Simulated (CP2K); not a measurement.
# C2H4AlF (SMILES C=[CH][AlH][F]), step by step, part 2 of 2

CP2K 2026.2.

## Step 3: The harmonic vibrations at GFN2-xTB (run 2)

molecule.xyz

```xyz
8

C      8.055257     9.690590     7.458236
C      7.227496     8.890473     8.129738
Al     6.994537     7.094267     7.350178
F      6.044527     5.882150     7.937004
H      8.544270     9.342684     6.556829
H      8.288129    10.704906     7.754834
H      6.755638     9.279975     9.032712
H      7.746245     6.731754     6.070670
```

job.py

```python
import numpy as np
from ase.io import read
from ase.calculators.cp2k import CP2K
from ase.vibrations import Vibrations
from ase.thermochemistry import IdealGasThermo

atoms = read("molecule.xyz")
atoms.set_cell([14.5, 16.8, 15.0])
atoms.center()
cp2k_input = """
&FORCE_EVAL
    METHOD QUICKSTEP
    &DFT
        # Quickstep
        &QS
            METHOD XTB
            EPS_DEFAULT 1.0E-10
            &XTB
                GFN_TYPE TBLITE
                &TBLITE
                    METHOD GFN2
                &END TBLITE
                CHECK_ATOMIC_CHARGES F
            &END XTB
        &END QS
        &POISSON
            PERIODIC NONE
            POISSON_SOLVER ANALYTIC
        &END POISSON
        # SCF settings
        &SCF
            SCF_GUESS ATOMIC
            EPS_SCF 1.0E-08
            MAX_SCF 150
            ADDED_MOS 8
            &DIAGONALIZATION
                ALGORITHM STANDARD
            &END DIAGONALIZATION
            &MIXING
                METHOD DIRECT_P_MIXING
                ALPHA 0.4
            &END MIXING
        &END SCF
        # extra output
        &PRINT
            &MOMENTS
                PERIODIC F
                REFERENCE COM
                MAX_MOMENT 1
            &END MOMENTS
            &MULLIKEN OFF
            &END MULLIKEN
            &HIRSHFELD OFF
            &END HIRSHFELD
        &END PRINT
    &END DFT
    # atoms, cell and kinds
    &SUBSYS
    &END SUBSYS
&END FORCE_EVAL
"""
cp2k = CP2K(command="cp2k.psmp -s", label="gas", inp=cp2k_input, basis_set=None, basis_set_file=None, potential_file=None, pseudo_potential=None, xc=None, cutoff=None, max_scf=None, charge=None, uks=False,
            force_eval_method=None, print_level="LOW", poisson_solver=None, stress_tensor=False)
atoms.calc = cp2k
energy = atoms.get_potential_energy()
print(f"energy {energy:.6f} eV")
vib = Vibrations(atoms, delta=0.02)
vib.run()
vib.summary()
modes = vib.get_energies()[-18:]
thermo = IdealGasThermo(vib_energies=modes, potentialenergy=energy, atoms=atoms, geometry="nonlinear", symmetrynumber=1, spin=0, ignore_imag_modes=True)
thermo.get_gibbs_energy(temperature=200, pressure=101325.0)
```

Started as:

```bash
OMP_NUM_THREADS=1 python job.py
```

Output:

```text
energy -330.881383 eV
---------------------
  #    meV     cm^-1
---------------------
  0    3.4i     27.4i
  1    0.8i      6.8i
  2    0.5i      4.2i
  3    0.0i      0.0i
  4    0.0       0.1
  5    0.1       0.4
  6   11.7      94.6
  7   12.0      96.6
  8   27.3     220.5
  9   42.9     345.8
 10   62.3     502.3
 11   73.7     594.6
 12   77.7     627.0
 13  100.8     812.7
 14  114.3     921.6
 15  118.6     956.3
 16  128.4    1035.8
 17  152.0    1225.8
 18  173.2    1396.7
 19  199.7    1610.5
 20  231.2    1864.4
 21  364.8    2942.6
 22  375.5    3028.9
 23  378.0    3049.1
---------------------
Zero-point energy: 1.322 eV
Enthalpy components at T = 200.00 K:
===============================
Enthalpy components at T = 200.00 K:
===============================
E_pot               -330.881 eV
E_ZPE                  1.322 eV
Cv_trans (0->T)        0.026 eV
Cv_rot (0->T)          0.026 eV
Cv_vib (0->T)          0.039 eV
-------------------------------
U                   -329.468 eV
===============================
(C_v -> C_p)           0.017 eV
-------------------------------
H                   -329.451 eV
===============================

Entropy components at T = 200.00 K and P = 101325.0 Pa:
=================================================
{"":15s}{"S":13s}     {"T*S:13s}
S_trans (1 bar)    0.0015986 eV/K        0.320 eV
S_rot              0.0010290 eV/K        0.206 eV
S_elec             0.0000000 eV/K        0.000 eV
S_vib              0.0003486 eV/K        0.070 eV
S (1 bar -> P)    -0.0000011 eV/K       -0.000 eV
-------------------------------------------------
S                  0.0029751 eV/K        0.595 eV
=================================================

Free energy components at T = 200.00 K and P = 101325.0 Pa:
=======================
    H       -329.451 eV
 -T*S         -0.595 eV
-----------------------
    G       -330.046 eV
=======================
```

gas.out (excerpt; [...] marks lines left out):

```text
CP2K| version string:                                       CP2K version 2026.2
[...]
 GLOBAL| Method name                                                        CP2K
[...]
 GLOBAL| Run type                                                   ENERGY_FORCE
[...]
 *** WARNING in qs_kind_types.F:2330 :: Information provided in the input ***
 *** file regarding BASIS for KIND <C> will be ignored!                   ***
 *** WARNING in qs_kind_types.F:2330 :: Information provided in the input ***
 *** file regarding BASIS for KIND <Al> will be ignored!                  ***
 *** WARNING in qs_kind_types.F:2330 :: Information provided in the input ***
 *** file regarding BASIS for KIND <F> will be ignored!                   ***
 *** WARNING in qs_kind_types.F:2330 :: Information provided in the input ***
 *** file regarding BASIS for KIND <H> will be ignored!                   ***
[...]
                             - Atoms:                                          8
[...]
                             - Spherical basis functions:                     25
[...]
 Number of electrons:                                                         22
[...]
  *** SCF run converged in    19 steps ***
[...]
 ENERGY| Total FORCE_EVAL ( QS ) energy [hartree]            -12.159667619299460
[...]
 ENERGY| Total FORCE_EVAL ( QS ) energy [hartree]            -12.159339043552123
[...]
  *** SCF run converged in    14 steps ***
[...]
  Fermi energy:                                                -0.28187450946664
[...]
 TB_DIPOLE| Moment [Debye]          0.76243673       1.67747303
```

Run time: 6 s. Hardware: 1 thread of AMD EPYC 7R43 (Zen 3), shared host; peak memory 0.18 GiB.

## Step 4: Results

What follows sums up all 2 parts.

```
                                                               quantity             value
                               run 1, GFN2-xTB: total energy at the end      -12.15967 Eh
             run 1, GFN2-xTB: dipole moment (from atomic charges alone)            1.83 D
                            run 2, GFN2-xTB: lowest harmonic wavenumber           95 cm⁻¹
                           run 2, GFN2-xTB: highest harmonic wavenumber         3049 cm⁻¹
                                     run 2, GFN2-xTB: zero-point energy      127.6 kJ/mol
run 2, GFN2-xTB: ideal-gas entropy at 200 K (symmetry number 1 as used)  68.6 cal/(mol K)
```

What this shows: The dipole (run 1, GFN2-xTB) comes from point charges on the atoms alone, without atomic dipoles, so it is partial. The optimisation (run 1, GFN2-xTB) took 32 steps and changed the energy by -0.043 eV. All 18 modes (run 2, GFN2-xTB) are real, so the shape is a minimum at this level.
